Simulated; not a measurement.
**Ba2Cu: a trial structure relaxed**

Aim: relax Ba2Cu from this start, cubic Laves (C15) type (Fd-3m, No. 227), and see where it ends.

Program: an electronic-structure code. Level of theory: DFT PBE, scalar-relativistic, plane waves, PAW. These are calculated values, not measurements.

## Step 1: The system as given

The structure is cubic, space group Fd-3m (No. 227). The conventional cell has a = 8.925 Å, b = 8.925 Å, c = 8.925 Å, α = 90.00°, β = 90.00°, γ = 90.00°. Around Ba (site symmetry -3m) lie 6 Ba at 3.16 Å. Cu (site symmetry -43m) has 12 Ba at 3.70 Å and 4 Cu at 3.86 Å as nearest neighbours.

Structure file:

```cif
data_structure
_symmetry_space_group_name_H-M 'P 1'
_symmetry_Int_Tables_number 1
_cell_length_a 6.3110
_cell_length_b 6.3110
_cell_length_c 6.3110
_cell_angle_alpha 60.000
_cell_angle_beta 60.000
_cell_angle_gamma 60.000
_cell_volume 177.74
loop_
_atom_site_label
_atom_site_type_symbol
_atom_site_fract_x
_atom_site_fract_y
_atom_site_fract_z
_atom_site_occupancy
Ba1 Ba 0.62500 0.62500 0.62500 1
Ba2 Ba 0.12500 0.62500 0.62500 1
Ba3 Ba 0.62500 0.62500 0.12500 1
Ba4 Ba 0.62500 0.12500 0.62500 1
Cu1 Cu 0.00000 0.00000 0.00000 1
Cu2 Cu 0.25000 0.25000 0.25000 1
```

This is candidate A: cubic Laves (C15) type (Fd-3m, No. 227).

## Step 2: A first look at the start (candidate A)

File input.yaml:

```yaml
crystal:
  lattice:
    - [0.0, 4.4625338383, 4.4625338383]
    - [4.4625338383, 0.0, 4.4625338383]
    - [4.4625338383, 4.4625338383, 0.0]
  atoms:
    - { symbol: Ba, position: [0.625, 0.625, 0.625] }
    - { symbol: Ba, position: [0.125, 0.625, 0.625] }
    - { symbol: Ba, position: [0.625, 0.625, 0.125] }
    - { symbol: Ba, position: [0.625, 0.125, 0.625] }
    - { symbol: Cu, position: [0.0, 0.0, 0.0] }
    - { symbol: Cu, position: [0.25, 0.25, 0.25] }
basis:
  ecutwfc: 420
kpoints:
  mp_grid: { grid: [4, 4, 4] }
hamiltonian:
  xc: pbe
scf:
  occupations: { method: gaussian, width: 0.1 }
  lower_state_search: "off"
output:
  forces: true
  stress: true
  eigenvalues: true
```

Command:

```bash
$ dft run input.yaml --threads 1 --pin off --max-ram 2560MiB --backend cpu --events-out ev --progress --plain --runs-dir out
```

Standard output, shortened:

```text
[...]
SCF converged after 8 iterations
Free energy (F): -37042.246317 eV
[...]
E sigma→0 (E₀):  -37042.217449 eV
Entropy (-TS):   -0.057735 eV (-9.622 meV/atom)
Fermi energy:    11.117711 eV
[...]
--- Forces (eV/Å), atoms counted from 1 ---
  atom   1  Ba    -0.00000000     0.00000000    -0.00000000
  atom   2  Ba    -0.00000000     0.00000000     0.00000000
  atom   3  Ba     0.00000000    -0.00000000     0.00000000
  atom   4  Ba     0.00000000     0.00000000     0.00000000
  atom   5  Cu     0.00000000     0.00000000    -0.00000000
  atom   6  Cu     0.00000000    -0.00000000     0.00000000
[...]
--- Stress (GPa, compression-positive) ---
        7.827791      -0.000000      -0.000000
       -0.000000       7.827791      -0.000000
       -0.000000      -0.000000       7.827791
  P = ⅓ Tr σ = 7.8278 GPa (78.278 kbar)
--- Band table (eV; the first three rows and the last of 8) ---
[...]
```

It took 6.2 s on 1 thread of Arm Neoverse V1, shared host; peak memory 0.43 GiB.

From the probe: pressure 7.8 GPa, largest force 0.00 eV/Å, gap on this mesh none (metal). Stress or forces are large, so a loose relaxation on a coarse mesh comes first.

## Step 3: Coarse relaxation (candidate A)

input.yaml, as its differences from that of step 2:

```diff
@@ -25 +25,6 @@
   eigenvalues: true
+relax:
+  adjacent_minimum: "off"
+  f_tol: 0.04
+  max_steps: 70
+  cell: { stress_tol: 0.4 }
```

Command:

```bash
$ dft run input.yaml --threads 1 --pin off --max-ram 2560MiB --backend cpu --events-out ev --progress --plain --runs-dir out
```

Standard output:

```text
Warning: RAYON_NUM_THREADS=1 ignored (pool sized by the plan → 1); use --threads N
Engine: dft, aarch64-unknown-linux-gnu
Pseudopotentials: kind: paw
Pseudopotential: Ba, paw, valence charge 10, recommended cutoff 420 eV (normal), Ba.paw
Pseudopotential: Cu, paw, valence charge 19, recommended cutoff 420 eV (normal), Cu.paw
Functional definition: PBE
  parameter kappa = 0.804
  parameter beta = 0.06672455060314922
  exchange = pbe_x(kappa = kappa, mu = beta*pi^2/3)
  correlation = pbe_c(beta = beta)
Crystal: 6 atoms, lattice volume = 177.736 Å³
Basis set: ecut = 420 eV, 3479 PW (Γ), exchange–correlation on 90×90×90 points (8 copies of the dense FFT grid, shifted against one another)
Bands: 47, of which v1, the nominal top of the filled ones, is band 39 counted from 1 (38 counted from 0)
Symmetry: 48 space group operations
Space group: Fd-3m (ITA 227), of the structure as read, at distance tolerance 5.6e-5 Å
k-points: 8 of 64
Non-local potential: Ba, projectors of the file, l = 0: 3, l = 1: 2, l = 2: 2, l = 3: 2
Non-local potential: Cu, projectors of the file, l = 0: 3, l = 1: 2, l = 2: 3, l = 3: 1
PAW form: soft (Blöchl's): semilocal exchange-correlation on the pseudo side does not see the compensation charge
PAW one-centre angular grid: Ba, 194 points (default); XC on 64 Gauss nodes
PAW one-centre angular grid: Cu, 590 points (default); XC on 64 Gauss nodes
Initial density: superposition of atomic densities (neutral atoms: chi_scale 0, normalization atom), corrected by the library's trained network
Initial wavefunctions: pseudopotential atomic-orbital guess
Functional: x = pbe(κ = 0.804, μ = 0.2195149727645171), c = pbe(β = 0.06672455060314922)
SCF iter   1: F=—  HF=-37042.263087 eV  |F-HF|=—  |Δ(HF+E_count)|=         —  Δρ=4.49e-3  dr2=5.77e-2  ethr=1.77e-3  ⟨swp⟩=10.4  Hψ=2029  notcnv=0
preconditioner: auto → Kerker (q_TF=auto, 2.378 Å⁻¹)  [metal: Δε(μ)=0.068 eV  Ē_g=8.451 eV  σ=0.100 eV  W_gap=0.34  n_scr=50 (ndim 8)  ℏωp=20.5 eV  f_vac=0.000  D(μ)=10.70/eV (n_scr^D=112)]
SCF iter   2: F=—  HF=-37042.253303 eV  |F-HF|=—  |Δ(HF+E_count)|=   9.78e-3  Δρ=2.75e-3  dr2=2.49e-2  ethr=7.39e-5  ⟨swp⟩=1.4  Hψ=487  notcnv=0  defer=1
SCF iter   3: F=—  HF=-37042.246920 eV  |F-HF|=—  |Δ(HF+E_count)|=   6.38e-3  Δρ=1.66e-3  dr2=3.42e-3  ethr=3.20e-5  ⟨swp⟩=2.1  Hψ=693  notcnv=0  defer=1
SCF iter   4: F=—  HF=-37042.246272 eV  |F-HF|=—  |Δ(HF+E_count)|=   6.49e-4  Δρ=3.33e-4  dr2=2.00e-4  ethr=4.38e-6  ⟨swp⟩=2.0  Hψ=549  notcnv=0  defer=1
SCF iter   5: F=—  HF=-37042.246240 eV  |F-HF|=—  |Δ(HF+E_count)|=   3.13e-5  Δρ=1.28e-4  dr2=4.08e-5  ethr=2.57e-7  ⟨swp⟩=2.0  Hψ=686  notcnv=0  defer=1
SCF iter   6: F=—  HF=-37042.246317 eV  |F-HF|=—  |Δ(HF+E_count)|=   7.64e-5  Δρ=2.73e-5  dr2=2.28e-6  ethr=5.23e-8  ⟨swp⟩=2.6  Hψ=644  notcnv=0  defer=1
SCF iter   7: F=—  HF=-37042.246317 eV  |F-HF|=—  |Δ(HF+E_count)|=   1.21e-7  Δρ=8.58e-6  dr2=2.62e-7  ethr=2.93e-9  ⟨swp⟩=2.1  Hψ=661  notcnv=0  defer=1
SCF iter   8: F=-37042.246317 eV  HF=-37042.246317 eV  |F-HF|=3.91e-8  |Δ(HF+E_count)|=   1.42e-8  Δρ=2.80e-6  dr2=4.95e-8  ethr=1.28e-10  ⟨swp⟩=11.9  Hψ=1754  notcnv=0
SCF 1 converged in 8 iterations: F = -37042.246317 eV  dr2 = 4.95e-8
relax step   1: F+E_penalty+E_count = -37042.24631665 eV  Δ(F+E_penalty+E_count) = +0.000e0 eV  max|allowed force component| = 9.637e-18 eV/Å  Δτ_max = 0.0000 Å  P = +7.828 GPa  Ω = 177.736 Å³  (8 SCF iters, dr2 threshold 1.00e-7 eV, accepted)
Crystal: 6 atoms, lattice volume = 205.017 Å³
Basis set: ecut = 420 eV, 4015 PW (Γ), exchange–correlation on 90×90×90 points (8 copies of the dense FFT grid, shifted against one another)
Initial density: handed on by an earlier stage of this run
Initial wavefunctions: those handed on with the density
SCF iter   1: F=—  HF=-37044.132475 eV  |F-HF|=—  |Δ(HF+E_count)|=         —  Δρ=4.08e-2  dr2=5.14e0  ethr=3.10e-3  ⟨swp⟩=10.2  Hψ=1994  notcnv=0
preconditioner: auto → Kerker (q_TF=auto, 2.322 Å⁻¹)  [metal: Δε(μ)=0.018 eV  Ē_g=8.798 eV  σ=0.100 eV  W_gap=0.10  n_scr=50 (ndim 8)  ℏωp=19.1 eV  f_vac=0.000  D(μ)=12.72/eV (n_scr^D=136)]
SCF iter   2: F=—  HF=-37043.694297 eV  |F-HF|=—  |Δ(HF+E_count)|=   4.38e-1  Δρ=4.18e-2  dr2=1.83e0  ethr=3.10e-3  ⟨swp⟩=3.2  Hψ=923  notcnv=0  defer=6
SCF iter   3: F=—  HF=-37043.294394 eV  |F-HF|=—  |Δ(HF+E_count)|=   4.00e-1  Δρ=1.07e-2  dr2=7.64e-1  ethr=2.34e-3  ⟨swp⟩=2.0  Hψ=805  notcnv=0  defer=6
SCF iter   4: F=—  HF=-37043.149073 eV  |F-HF|=—  |Δ(HF+E_count)|=   1.45e-1  Δρ=9.43e-3  dr2=9.99e-2  ethr=9.79e-4  ⟨swp⟩=3.1  Hψ=840  notcnv=0  defer=6
SCF iter   5: F=—  HF=-37043.156396 eV  |F-HF|=—  |Δ(HF+E_count)|=   7.32e-3  Δρ=7.69e-3  dr2=1.25e-1  ethr=1.28e-4  ⟨swp⟩=2.0  Hψ=761  notcnv=0  defer=6
SCF iter   6: F=—  HF=-37043.147185 eV  |F-HF|=—  |Δ(HF+E_count)|=   9.21e-3  Δρ=5.70e-3  dr2=6.54e-2  ethr=1.28e-4  ⟨swp⟩=1.8  Hψ=410  notcnv=0  defer=6
SCF iter   7: F=—  HF=-37043.138856 eV  |F-HF|=—  |Δ(HF+E_count)|=   8.33e-3  Δρ=1.76e-3  dr2=5.42e-3  ethr=8.38e-5  ⟨swp⟩=2.1  Hψ=567  notcnv=0  defer=6
SCF iter   8: F=—  HF=-37043.138037 eV  |F-HF|=—  |Δ(HF+E_count)|=   8.20e-4  Δρ=1.49e-4  dr2=2.28e-5  ethr=6.94e-6  ⟨swp⟩=2.0  Hψ=708  notcnv=0  defer=6
SCF iter   9: F=—  HF=-37043.138117 eV  |F-HF|=—  |Δ(HF+E_count)|=   8.04e-5  Δρ=2.88e-5  dr2=2.00e-6  ethr=2.92e-8  ⟨swp⟩=2.6  Hψ=718  notcnv=0  defer=6
SCF iter  10: F=-37043.138117 eV  HF=-37043.138117 eV  |F-HF|=5.44e-8  |Δ(HF+E_count)|=   2.09e-9  Δρ=7.73e-6  dr2=1.69e-7  ethr=7.69e-10  ⟨swp⟩=14.8  Hψ=2249  notcnv=0
SCF 2 converged in 10 iterations: F = -37043.138117 eV  dr2 = 1.69e-7
relax step   2: F+E_penalty+E_count = -37043.13811686 eV  Δ(F+E_penalty+E_count) = -8.918e-1 eV  max|allowed force component| = 1.677e-17 eV/Å  Δτ_max = 0.0000 Å  P = +3.243 GPa  Ω = 205.017 Å³  energy of the carried Pulay correction = -2.285e-3 eV  (10 SCF iters, dr2 threshold 6.00e-7 eV, accepted)
Crystal: 6 atoms, lattice volume = 229.890 Å³
Basis set: ecut = 420 eV, 4573 PW (Γ), exchange–correlation on 90×90×90 points (8 copies of the dense FFT grid, shifted against one another)
SCF iter   1: F=—  HF=-37044.031917 eV  |F-HF|=—  |Δ(HF+E_count)|=         —  Δρ=2.99e-2  dr2=2.99e0  ethr=3.10e-3  ⟨swp⟩=9.8  Hψ=1944  notcnv=0
preconditioner: auto → Kerker (q_TF=auto, 2.279 Å⁻¹)  [metal: Δε(μ)=0.069 eV  Ē_g=8.564 eV  σ=0.100 eV  W_gap=0.37  n_scr=58 (ndim 8)  ℏωp=18.0 eV  f_vac=0.000  D(μ)=11.35/eV (n_scr^D=112)]
SCF iter   2: F=—  HF=-37043.784394 eV  |F-HF|=—  |Δ(HF+E_count)|=   2.48e-1  Δρ=2.93e-2  dr2=1.04e0  ethr=3.10e-3  ⟨swp⟩=3.0  Hψ=810  notcnv=0  defer=6
preconditioner: auto → Resta (q_TF=auto, 2.279 Å⁻¹)  ε∞=6.0  [insulator: Δε(μ)=0.104 eV  Ē_g=8.046 eV  σ=0.100 eV  W_gap=0.53  n_scr=58 (ndim 8)  ℏωp=18.0 eV  f_vac=0.000  D(μ)=9.33/eV (n_scr^D=64)  ε∞_Penn≈6.0]
SCF iter   3: F=—  HF=-37043.519615 eV  |F-HF|=—  |Δ(HF+E_count)|=   2.65e-1  Δρ=6.07e-3  dr2=2.90e-1  ethr=1.34e-3  ⟨swp⟩=2.2  Hψ=782  notcnv=0  defer=5
SCF iter   4: F=—  HF=-37043.457329 eV  |F-HF|=—  |Δ(HF+E_count)|=   6.23e-2  Δρ=4.18e-3  dr2=2.10e-2  ethr=3.72e-4  ⟨swp⟩=3.1  Hψ=795  notcnv=0  defer=5
SCF iter   5: F=—  HF=-37043.459186 eV  |F-HF|=—  |Δ(HF+E_count)|=   1.86e-3  Δρ=2.46e-3  dr2=1.51e-2  ethr=2.69e-5  ⟨swp⟩=2.0  Hψ=727  notcnv=0  defer=5
SCF iter   6: F=—  HF=-37043.457825 eV  |F-HF|=—  |Δ(HF+E_count)|=   1.36e-3  Δρ=1.71e-3  dr2=6.85e-3  ethr=1.94e-5  ⟨swp⟩=1.8  Hψ=379  notcnv=0  defer=5
SCF iter   7: F=—  HF=-37043.457036 eV  |F-HF|=—  |Δ(HF+E_count)|=   7.89e-4  Δρ=3.47e-4  dr2=2.49e-4  ethr=8.79e-6  ⟨swp⟩=2.2  Hψ=632  notcnv=0  defer=5
SCF iter   8: F=—  HF=-37043.457101 eV  |F-HF|=—  |Δ(HF+E_count)|=   6.51e-5  Δρ=7.47e-5  dr2=1.03e-5  ethr=3.19e-7  ⟨swp⟩=2.0  Hψ=681  notcnv=0  defer=5
SCF iter   9: F=—  HF=-37043.457100 eV  |F-HF|=—  |Δ(HF+E_count)|=   9.45e-7  Δρ=2.00e-5  dr2=9.86e-7  ethr=1.32e-8  ⟨swp⟩=2.2  Hψ=618  notcnv=0  defer=5
SCF iter  10: F=-37043.457100 eV  HF=-37043.457100 eV  |F-HF|=1.24e-8  |Δ(HF+E_count)|=   1.27e-7  Δρ=2.91e-6  dr2=1.85e-8  ethr=7.69e-10  ⟨swp⟩=13.4  Hψ=2223  notcnv=0
SCF 3 converged in 10 iterations: F = -37043.457100 eV  dr2 = 1.85e-8
relax step   3: F+E_penalty+E_count = -37043.45709998 eV  Δ(F+E_penalty+E_count) = -3.190e-1 eV  max|allowed force component| = 1.542e-17 eV/Å  Δτ_max = 0.0000 Å  P = +1.060 GPa  Ω = 229.890 Å³  energy of the carried Pulay correction = -4.104e-3 eV  (10 SCF iters, dr2 threshold 6.00e-7 eV, accepted)
[... 14 lines left out ...]
relax step   4: F+E_penalty+E_count = -37043.50612815 eV  Δ(F+E_penalty+E_count) = -4.903e-2 eV  max|allowed force component| = 1.503e-17 eV/Å  Δτ_max = 0.0000 Å  P = +0.064 GPa  Ω = 244.254 Å³  energy of the carried Pulay correction = -5.058e-3 eV  (9 SCF iters, dr2 threshold 6.00e-7 eV, accepted)
[... 13 lines left out ...]
relax step   5: F+E_penalty+E_count = -37043.55760808 eV  Δ(F+E_penalty+E_count) = -5.148e-2 eV  max|allowed force component| = 1.523e-17 eV/Å  Δτ_max = 0.0000 Å  P = +0.562 GPa  Ω = 244.254 Å³  stress off target by 5.62e-1 GPa  SCF on the basis re-selected at this cell (its energy is not comparable with the rows above)  (8 SCF iters)
[... 15 lines left out ...]
relax step   6: F+E_penalty+E_count = -37043.57792088 eV  Δ(F+E_penalty+E_count) = -2.031e-2 eV  max|allowed force component| = 1.812e-17 eV/Å  Δτ_max = 0.0000 Å  P = +0.219 GPa  Ω = 252.991 Å³  energy of the carried Pulay correction = -7.226e-4 eV  (8 SCF iters, dr2 threshold 6.00e-7 eV, accepted)
iter 1 solved again at ethr=7.68e-7 eV; its pass at ethr=3.10e-3 eV (dr2=5.99e-4 eV) is discarded
SCF iter   1: F=—  HF=-37043.575930 eV  |F-HF|=—  |Δ(HF+E_count)|=         —  Δρ=2.57e-4  dr2=4.35e-6  ethr=7.68e-7  ⟨swp⟩=3.4  Hψ=3075  notcnv=0
preconditioner: auto → Kerker (q_TF=auto, 2.242 Å⁻¹)  [metal: Δε(μ)=0.079 eV  Ē_g=8.043 eV  σ=0.100 eV  W_gap=0.43  n_scr=58 (ndim 8)  ℏωp=17.2 eV  f_vac=0.000  D(μ)=9.01/eV (n_scr^D=64)]
SCF iter   2: F=—  HF=-37043.577805 eV  |F-HF|=—  |Δ(HF+E_count)|=   1.87e-3  Δρ=1.30e-4  dr2=1.16e-6  ethr=5.58e-9  ⟨swp⟩=2.8  Hψ=780  notcnv=0
SCF iter   3: F=—  HF=-37043.578463 eV  |F-HF|=—  |Δ(HF+E_count)|=   6.57e-4  Δρ=1.71e-5  dr2=1.66e-7  ethr=1.49e-9  ⟨swp⟩=2.0  Hψ=612  notcnv=0
SCF iter   4: F=—  HF=-37043.578469 eV  |F-HF|=—  |Δ(HF+E_count)|=   6.23e-6  Δρ=4.42e-6  dr2=1.32e-8  ethr=2.13e-10  ⟨swp⟩=2.0  Hψ=665  notcnv=0
iter 5 did not close the SCF: its close was put off for the readings that it lacked (scf_convergence_deferred on its scf_iter line)
SCF iter   5: F=-37043.578469 eV  HF=-37043.578469 eV  |F-HF|=2.22e-8  |Δ(HF+E_count)|=   5.24e-7  Δρ=1.06e-6  dr2=2.31e-9  ethr=1.69e-11  ⟨swp⟩=2.2  Hψ=682  notcnv=0
SCF iter   6: F=-37043.578469 eV  HF=-37043.578469 eV  |F-HF|=2.69e-10  |Δ(HF+E_count)|=   2.23e-8  Δρ=2.51e-7  dr2=4.15e-10  ethr=2.96e-12  ⟨swp⟩=5.8  Hψ=1741  notcnv=0
SCF 7 converged in 6 iterations: F = -37043.578469 eV  dr2 = 4.15e-10
relax step   7: F+E_penalty+E_count = -37043.57846936 eV  Δ(F+E_penalty+E_count) = -5.485e-4 eV  max|allowed force component| = 2.274e-17 eV/Å  Δτ_max = 0.0000 Å  P = +0.212 GPa  Ω = 252.991 Å³  stress off target by 2.12e-1 GPa  SCF on the basis re-selected at this cell (its energy is not comparable with the rows above)  (6 SCF iters)
basis re-selected at this cell: Δ(F+E_penalty+E_count) = -5.485e-4 eV, ΔP = -0.008 GPa vs the last step (what re-selecting the basis moved, of the pressure what is left beyond the Pulay correction that the steps carried, after the strain that the cell walked since its last selection, with what the two solves' SCF thresholds leave and, on support functions, any second-order correction that the steps lacked; it is no measure of the basis error at this ecutwfc). This SCF's stress stands 2.12e-1 GPa from its target on what of the cell is left free (relax.cell.stress_tol is 4.00e-1 GPa) and its largest allowed force component is 2.27e-17 eV/Å (relax.f_tol is 4.00e-2 eV/Å): within both
SCF converged after 6 iterations
Free energy (F): -37043.578469 eV
Harris-Foulkes:  -37043.578469 eV  (|F-HF|=2.69e-10)
Internal energy: -37043.533418 eV  (E = F + TS)
E sigma→0 (E₀):  -37043.555944 eV
Entropy (-TS):   -0.045051 eV (-7.509 meV/atom)
Fermi energy:    7.303813 eV
--- Per-component energies (eV) ---
  E_band       = -1320.789491
  E_kinetic    = 1274.881872
  E_local      = -13885.694157  (includes V_loc(G=0)·N_el)
  E_nonlocal   = 1030.235951
  E_hartree    = 6052.754359
  E_xc         = -843.218374
  E_vxc        = -763.100062  (∫ρ·V_xc dr)
  E_paw        = -24248.973849  (= ΣΔE_a)
  E_vpaw       = -1082.623157  (= ΣTr[D̂ρ^β])
  E_aug_tail   = 0.000555  (compensation charges beyond the density's cutoff)
  E_ewald      = -6423.519775
  E_smearing   = -0.045051  (= −TS)
  E_closure    = -0.000000  (closes the sum)
  Σ components = -37043.578469   (vs F -37043.578469, Δ=0.00e0)
--- Forces (eV/Å), atoms counted from 1 ---
  atom   1  Ba     0.00000000    -0.00000000     0.00000000
  atom   2  Ba     0.00000000    -0.00000000    -0.00000000
  atom   3  Ba     0.00000000    -0.00000000    -0.00000000
  atom   4  Ba     0.00000000     0.00000000    -0.00000000
  atom   5  Cu     0.00000000     0.00000000     0.00000000
  atom   6  Cu    -0.00000000    -0.00000000    -0.00000000
  max |Σ_I F_I| component: 5.78e-18 eV/Å
--- Stress (GPa, compression-positive) ---
        0.211770      -0.000000      -0.000000
        0.000000       0.211770       0.000000
       -0.000000       0.000000       0.211770
  P = ⅓ Tr σ = 0.2118 GPa (2.118 kbar)
--- Band table (eV; the first three rows and the last of 8) ---
  k-point 0: bands = ["-104.2621", "-104.2621", "-61.6615", "-61.6615", "-61.6615", "-61.6615", "-61.6615", "-61.6615", "-21.7799", "-21.4037", "-21.4037", "-21.4037", "-8.4421", "-7.4235", "-7.4235", "-7.4235", "-7.0766", "-7.0766", "-6.1910", "-6.1910", "-6.1910", "-5.8953", "-5.8953", "-5.8953", "3.8043", "5.2793", "5.4703", "5.4703", "5.4703", "5.5065", "5.5065", "5.5693", "5.5693", "5.5705", "5.5705", "5.5705", "6.4097", "6.4097", "6.4097", "6.8230", "7.1776", "7.1776", "7.1776", "7.9233", "7.9233", "9.6772", "9.6772"]
  k-point 1: bands = ["-104.2621", "-104.2621", "-61.6615", "-61.6615", "-61.6615", "-61.6615", "-61.6615", "-61.6615", "-21.7426", "-21.4458", "-21.4040", "-21.4040", "-8.2608", "-7.3572", "-7.3401", "-7.3401", "-7.0174", "-7.0174", "-6.3425", "-6.3425", "-6.2603", "-6.1906", "-5.9292", "-5.9292", "4.1502", "5.4015", "5.4683", "5.4683", "5.5012", "5.5160", "5.5160", "5.5528", "5.5528", "5.5706", "5.5706", "5.7369", "5.8171", "6.7778", "6.7778", "6.9939", "7.4188", "7.4188", "8.1457", "8.1457", "8.1587", "8.7323", "9.3098"]
  k-point 2: bands = ["-104.2621", "-104.2621", "-61.6615", "-61.6615", "-61.6615", "-61.6615", "-61.6615", "-61.6615", "-21.6900", "-21.5032", "-21.4042", "-21.4042", "-8.0540", "-7.2724", "-7.2724", "-6.9938", "-6.9420", "-6.7699", "-6.7699", "-6.6825", "-6.6825", "-6.1902", "-5.9465", "-5.9465", "4.8108", "5.0276", "5.4787", "5.4787", "5.4818", "5.5074", "5.5074", "5.5506", "5.5506", "5.5644", "5.5644", "5.6218", "6.0178", "6.9301", "7.3817", "7.3817", "7.6962", "7.6962", "8.1054", "8.1054", "8.9131", "9.1662", "9.4240"]
  k-point 7: bands = ["-104.2621", "-104.2621", "-61.6615", "-61.6615", "-61.6615", "-61.6615", "-61.6615", "-61.6615", "-21.5978", "-21.5978", "-21.4047", "-21.4047", "-7.5904", "-7.5904", "-7.1265", "-7.1265", "-6.8084", "-6.8084", "-6.7805", "-6.7805", "-6.3994", "-6.3994", "-6.1232", "-6.1232", "5.1026", "5.1026", "5.4528", "5.4528", "5.5046", "5.5046", "5.5204", "5.5204", "5.5950", "5.5950", "5.6264", "5.6264", "6.9052", "6.9052", "7.4640", "7.4640", "7.7345", "7.7345", "8.0610", "8.0610", "8.4884", "8.4884", "9.1238"]
--- Relaxed structure (5 steps of the walk, 5 accepted, 2 SCFs on fresh bases) ---
  F+E_penalty+E_count = -37043.57846936 eV   max|allowed force component| = 2.274e-17 eV/Å   (the final SCF, on the basis selected at the relaxed cell)
  cell:  # Å, volume = 252.9910 Å³
    - [1.3120582984706144e-33, 5.019860917596998, 5.019860917596998]
    - [5.019860917596998, 6.464753266736278e-34, 5.019860917596998]
    - [5.019860917596998, 5.019860917596998, 1.3725658413612495e-33]
  atoms:
    - { symbol: Ba, position: [0.6249999999999999, 0.6249999999999999, 0.6249999999999999] }
    - { symbol: Ba, position: [0.1250000000000001, 0.6249999999999999, 0.6249999999999999] }
    - { symbol: Ba, position: [0.6249999999999999, 0.6249999999999999, 0.1250000000000001] }
    - { symbol: Ba, position: [0.6249999999999999, 0.1250000000000001, 0.6249999999999999] }
    - { symbol: Cu, position: [2.3611971955402674e-34, -2.766971988026735e-34, -8.836430983062202e-35] }
    - { symbol: Cu, position: [0.24999999999999997, 0.24999999999999997, 0.24999999999999997] }
```

Run time: 58 s. Hardware: 1 thread of Arm Neoverse V1, shared host; peak memory 0.5 GiB.

Step by step:

| step | energy from step 1 (eV/cell) | largest force component (eV/Å) | pressure (GPa) | volume (Å³) |
| --- | --- | --- | --- | --- |
| 1 | 0.0000 | 0.0000 | 7.83 | 177.74 |
| 2 | -0.8918 | 0.0000 | 3.24 | 205.02 |
| 3 | -1.2108 | 0.0000 | 1.06 | 229.89 |
| 4 | -1.2598 | 0.0000 | 0.06 | 244.25 |
| 5 | -1.3113 | 0.0000 | 0.56 | 244.25 |
| 6 | -1.3316 | 0.0000 | 0.22 | 252.99 |
| 7 | -1.3322 | 0.0000 | 0.21 | 252.99 |

Step 1 is the start. Steps 5, 7 each repeat the geometry before them on a plane-wave basis chosen anew, so the energy can jump there without any move.

Lengths and angles in the start's conventional setting:

|  | before | after | change |
| --- | --- | --- | --- |
| a (Å) | 8.925 | 10.040 | +12.5 % |
| b (Å) | 8.925 | 10.040 | +12.5 % |
| c (Å) | 8.925 | 10.040 | +12.5 % |
| volume (Å³/atom) | 29.62 | 42.17 | +42.3 % |
| shortest distance (Å) | 3.155 | 3.550 | +12.5 % |
| space group (0.01 Å) | Fd-3m | Fd-3m | same |

The run keeps the 48 symmetry operations of the start, so it could not have lowered the symmetry.

(Part 1 of 2 ends here.)
